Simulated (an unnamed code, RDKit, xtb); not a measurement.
# C6H4O2S: which of the isomers drawn lies lowest?, part 2 of 2

Which of a sample of isomers of C6H4O2S is the most stable in the gas at 298.15 K, and what are its properties? The sample is small against all isomers, and the most stable one of this formula need not be in it.

xtb, the unnamed code and PySCF; isolated molecules.

### 10 c552a at MP2/def2-TZVPP

Contents of input.yaml:

```yaml
crystal:
  periodic: [false, false, false]
  atoms:
    - {symbol: C, position_ang: [-1.354396, 0.295373, -1.880094]}
    - {symbol: C, position_ang: [-0.650336, 0.258181, -0.582934]}
    - {symbol: C, position_ang: [-0.524280, -0.878408, 0.199927]}
    - {symbol: C, position_ang: [0.567984, 1.091626, 1.224684]}
    - {symbol: C, position_ang: [1.302877, 1.987524, 2.123062]}
    - {symbol: C, position_ang: [-0.017913, 1.389636, 0.014727]}
    - {symbol: O, position_ang: [-1.462943, 1.288704, -2.561984]}
    - {symbol: O, position_ang: [1.792897, 1.650973, 3.177497]}
    - {symbol: S, position_ang: [0.348006, -0.593707, 1.646922]}
    - {symbol: H, position_ang: [-1.794952, -0.683097, -2.203008]}
    - {symbol: H, position_ang: [-0.913842, -1.872423, -0.023858]}
    - {symbol: H, position_ang: [1.377441, 3.039206, 1.745683]}
    - {symbol: H, position_ang: [-0.007699, 2.377709, -0.448332]}
basis:
  gaussian:
    orbitals: def2-TZVPP
correlation:
  method: mp2
  frozen_orbitals: {C: 1, O: 1, H: 0, S: 5}
```

Command:

```bash
dft run input.yaml --threads 2 --pin off --max-ram 5220MiB --events-out events.jsonl --progress --plain --runs-dir runs
```

Output:

```text
Warning: RAYON_NUM_THREADS=2 ignored (pool sized by the plan → 2); use --threads N
Functional definition: HF
  name "HF"
  exchange = exact_x
  correlation = 0
2145 factors; integrals over basis functions are off by at most 8.7e-4 eV
mean field evaluation 1: about -21133.3159 eV, gradient 5.4e1 eV
mean field evaluation 2: about -21133.8792 eV, gradient 5.4e1 eV
mean field evaluation 4: about -21140.9586 eV, gradient 6.3e0 eV
mean field evaluation 8: about -21141.1537 eV, gradient 9.3e-1 eV
mean field evaluation 16: about -21141.1618 eV, gradient 1.1e-6 eV
mean field -21141.16179396 eV, -776.9233659340 hartree, gradient 1.4e-6 eV, S^2 0.000000; 0 other end points of the search recorded, 0 dependent functions left out; unrestricted orbitals would lower it
13 core orbitals not correlated: weight in the atoms' cores, before any rotation towards them, 1.000 or more for the frozen orbitals, at most 0.000 for the correlated occupied ones
reference -21141.16179396 eV, -776.9233659340 hartree; 23, 23 occupied and 310, 310 virtual orbitals, 2145 factors
second order -42.45714679 eV of doubles, -0.00000000 eV of singles
Total energy: -21183.61894076 eV, -778.4836373002 hartree
```

Run time: 25 s. Hardware: 2 threads of Arm Neoverse V2, shared host; peak memory 1.3 GiB.

### 11 c834a at CCSD(T)/def2-SVP

Contents of input.yaml:

```yaml
crystal:
  periodic: [false, false, false]
  atoms:
    - {symbol: C, position_ang: [-2.721615, 0.837288, -0.528164]}
    - {symbol: C, position_ang: [-1.307163, 0.726207, -0.146044]}
    - {symbol: C, position_ang: [-0.542698, -0.430646, -0.103117]}
    - {symbol: C, position_ang: [0.786299, -0.181874, 0.308321]}
    - {symbol: C, position_ang: [1.014345, 1.160763, 0.572676]}
    - {symbol: C, position_ang: [2.273836, 1.772346, 1.018418]}
    - {symbol: O, position_ang: [-3.349418, 1.870965, -0.551024]}
    - {symbol: O, position_ang: [2.426616, 2.952103, 1.237460]}
    - {symbol: S, position_ang: [-0.401466, 2.131922, 0.318610]}
    - {symbol: H, position_ang: [-3.188844, -0.142262, -0.805996]}
    - {symbol: H, position_ang: [-0.939140, -1.414485, -0.361441]}
    - {symbol: H, position_ang: [1.558121, -0.947020, 0.411648]}
    - {symbol: H, position_ang: [3.109321, 1.036638, 1.143767]}
basis:
  gaussian: {orbitals: def2-SVP}
correlation: {method: ccsd_t, frozen_orbitals: {C: 1, O: 1, H: 0, S: 5}}
```

Command:

```bash
dft run input.yaml --threads 2 --pin off --max-ram 5220MiB --events-out events.jsonl --progress --plain --runs-dir runs
```

Output, cut to the lines that bear on the results:

```text
Warning: RAYON_NUM_THREADS=2 ignored (pool sized by the plan → 2); use --threads N
[... 2 set-up lines as earlier in the session ...]
[...]
1497 factors; integrals over basis functions are off by at most 1.4e-3 eV
[...]
mean field -21125.34425915 eV, -776.3420822511 hartree, gradient 7.7e-6 eV, S^2 0.000000; 0 other end points of the search recorded, 0 dependent functions left out; unrestricted orbitals would lower it
13 core orbitals not correlated: weight in the atoms' cores, before any rotation towards them, 1.000 or more for the frozen orbitals, at most 0.000 for the correlated occupied ones
reference -21125.34425915 eV, -776.3420822511 hartree; 23, 23 occupied and 114, 114 virtual orbitals, 1497 factors
second order -34.43078299 eV of doubles, -0.00000000 eV of singles
cycle   1  -34.04439951 eV  change    3.9e-1 eV  update   1.7e-1
[...]
cycle  12  -35.37851688 eV  change   -8.1e-6 eV  update   1.2e-5
perturbative correction -1.52341425 eV, -0.0559844410 hartree
Total energy: -21162.24619028 eV, -777.6982032071 hartree
```

Wall time 96 s (2 threads of Arm Neoverse V2, shared host); peak memory 1.4 GiB.

For c552a, c834a, c197b, c829a the log finds that unrestricted Hartree-Fock orbitals lie lower, a sign to watch the closed-shell reference there.

### 12 Free energies and the winner

Energies in kcal/mol from c552a; G adds the thermal terms to the CCSD(T)/def2-SVP + MP2/def2-TZVPP - MP2/def2-SVP energy. The columns left of the relaxed level are at the tight-binding geometries.

```
label           SMILES     spin  GFN2-xTB  HF/STO-3G  r2SCAN-D4/def2-SVP  B3LYP/def2-SVP  HF/def2-SVP  MP2/def2-SVP  CCSD(T)/def2-SVP + MP2/def2-TZVPP - MP2/def2-SVP    G  share at equilibrium     T1
c552a  O=Cc1csc(C=O)c1  singlet       0.0        0.0                 0.0             0.0          0.0           0.0                                               0.0  0.0                77.1 %  0.017
c834a  O=Cc1ccc(C=O)s1  singlet       0.2        0.7                -0.3             0.3          2.0          -0.6                                               0.5  0.9                18.2 %  0.016
c197b    O=Cc1ccsc1C=O  singlet      -0.1        0.5                 1.6             1.7          3.3           0.5                                               1.8  2.0                 2.5 %  0.016
c829a    O=Cc1cscc1C=O  singlet       0.6        0.3                 3.0             2.3          1.9           1.5                                               1.9  2.1                 2.3 %  0.016
```

Lowest found: c552a, `O=Cc1csc(C=O)c1`, a singlet. Bond lengths: C1–C2 1.476 Å, C2–C3 1.386 Å, C4–C5 1.466 Å, C2–C6 1.427 Å, C4–C6 1.377 Å, C1–O7 1.210 Å, C5–O8 1.210 Å, C3–S9 1.713 Å, C4–S9 1.751 Å, C1–H10 1.121 Å, C3–H11 1.091 Å, C5–H12 1.120 Å, C6–H13 1.091 Å. Some angles: C1–C2–C3 124.1°, C1–C2–C6 124.0°, C3–C2–C6 111.9°, C2–C1–O7 124.0°, C2–C3–S9 112.8°, C4–C5–O8 124.5°, C5–C4–C6 128.3°, C5–C4–S9 120.2°, C6–C4–S9 111.5°, C2–C6–C4 112.6°.

```xyz
13

C    -1.3544    0.2954   -1.8801
C    -0.6503    0.2582   -0.5829
C    -0.5243   -0.8784    0.1999
C     0.5680    1.0916    1.2247
C     1.3029    1.9875    2.1231
C    -0.0179    1.3896    0.0147
O    -1.4629    1.2887   -2.5620
O     1.7929    1.6510    3.1775
S     0.3480   -0.5937    1.6469
H    -1.7950   -0.6831   -2.2030
H    -0.9138   -1.8724   -0.0239
H     1.3774    3.0392    1.7457
H    -0.0077    2.3777   -0.4483
```

### 13 What came out

This closing draws on all 2 parts.

| quantity | value |
| --- | --- |
| lowest structure found | O=Cc1csc(C=O)c1, singlet |
| next finalist | O=Cc1ccc(C=O)s1, singlet, 0.9 kcal/mol higher in G |
| share at equilibrium, among the finalists | 77.1 % |
| funnel | 11 starts, 11 minima at GFN2-xTB, 10 screening runs, 4 relaxed, 4 ranked |

What this shows: `O=Cc1csc(C=O)c1` comes out lowest. Its margin of 0.9 kcal/mol is inside the likely error of CCSD(T)/def2-SVP + MP2/def2-TZVPP - MP2/def2-SVP with harmonic terms (about 1.5 kcal/mol), so the order of the first two is not settled. HF/STO-3G, B3LYP/def2-SVP and HF/def2-SVP already put its bonding pattern lowest among the structures in one piece; GFN2-xTB favours the singlet O=Cc1ccc(C=O)s1 (c834b, not a finalist); r2SCAN-D4/def2-SVP and MP2/def2-SVP favour the singlet O=Cc1ccc(C=O)s1. 3 minima inside the window were never screened. The search is not exhaustive (a finite list of starts, one conformer a finalist), so a lower isomer can't be ruled out. Only 4 drawn patterns were tried, so whole families of isomers are missing, and the result ranks this sample alone.
